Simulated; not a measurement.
# HgF: properties at the relaxed cell

The task, for HgF: relax it again with other functionals.

Computed with an electronic-structure code (DFT PBE+D3(BJ), scalar-relativistic, plane waves, PAW, unless a step's input says otherwise).

### 1 The system as given

The structure is tetragonal, space group I4/mmm (No. 139). The conventional cell has a = 3.749 Å, b = 3.749 Å, c = 10.945 Å, α = 90.00°, β = 90.00°, γ = 90.00°. Around Hg (site symmetry 4mm) lie 1 F at 2.15 Å. Around F (site symmetry 4mm) lie 1 Hg at 2.15 Å.

As a file:

```xyz
4
Lattice="-1.8747 1.8747 5.4723 1.8747 -1.8747 5.4723 1.8747 1.8747 -5.4723" Properties=species:S:1:pos:R:3 pbc="T T T"
Hg    0.0000    0.0000    1.2747
Hg    0.0000    0.0000    9.6698
F     0.0000    0.0000    3.4295
F     0.0000    0.0000    7.5150
```

This cell was relaxed beforehand with the same method: volume 19.23 Å³/atom, gap on the mesh 1.73 eV.

### 2 The cell under LDA

input.yaml

```yaml
crystal:
  lattice:
    - [-1.8747484385, 1.8747484385, 5.4722568064]
    - [1.8747484385, -1.8747484385, 5.4722568064]
    - [1.8747484385, 1.8747484385, -5.4722568064]
  atoms:
    - { symbol: Hg, position: [0.1164726398, 0.1164726398, 0.0] }
    - { symbol: Hg, position: [0.8835273602, 0.8835273602, 0.0] }
    - { symbol: F, position: [0.3133526765, 0.3133526765, 0.0] }
    - { symbol: F, position: [0.6866473235, 0.6866473235, 0.0] }
basis:
  ecutwfc: 420
kpoints:
  mp_grid: { grid: [10, 10, 10] }
hamiltonian:
  xc: lda
scf:
  occupations: { method: gaussian, width: 0.02 }
output:
  forces: true
  stress: true
  eigenvalues: true
relax:
  adjacent_minimum: "off"
  f_tol: 0.005
  max_steps: 50
  cell: { stress_tol: 0.05 }
```

### 3 Relaxing with PBE

input.yaml: that of step 2 with these lines changed.

```diff
@@ -15,3 +15,3 @@
 hamiltonian:
-  xc: lda
+  xc: pbe
 scf:
```

(Steps that only read results are left out.)

Q: Predict the outcome of this session.

**Answer**, as computed:

The volumes rise in the order LDA, PBE+D3(BJ), PBE, over 21.3 %. PBE+D3(BJ) comes nearest to the reported cell (+5.4 %). These runs have no spin-orbit coupling; with Hg it would split and shift bands.

Wall time of the runs with 4 atoms in the input, where recorded: PBE+D3(BJ) cell relaxation, 93 s on one thread of Arm Neoverse V1; LDA cell relaxation, 2.1 min on one thread (processor not recorded); PBE cell relaxation, 3.6 min on one thread (processor not recorded). Each time covers all that its run computed. Some hosts were shared, and the program was a development build.
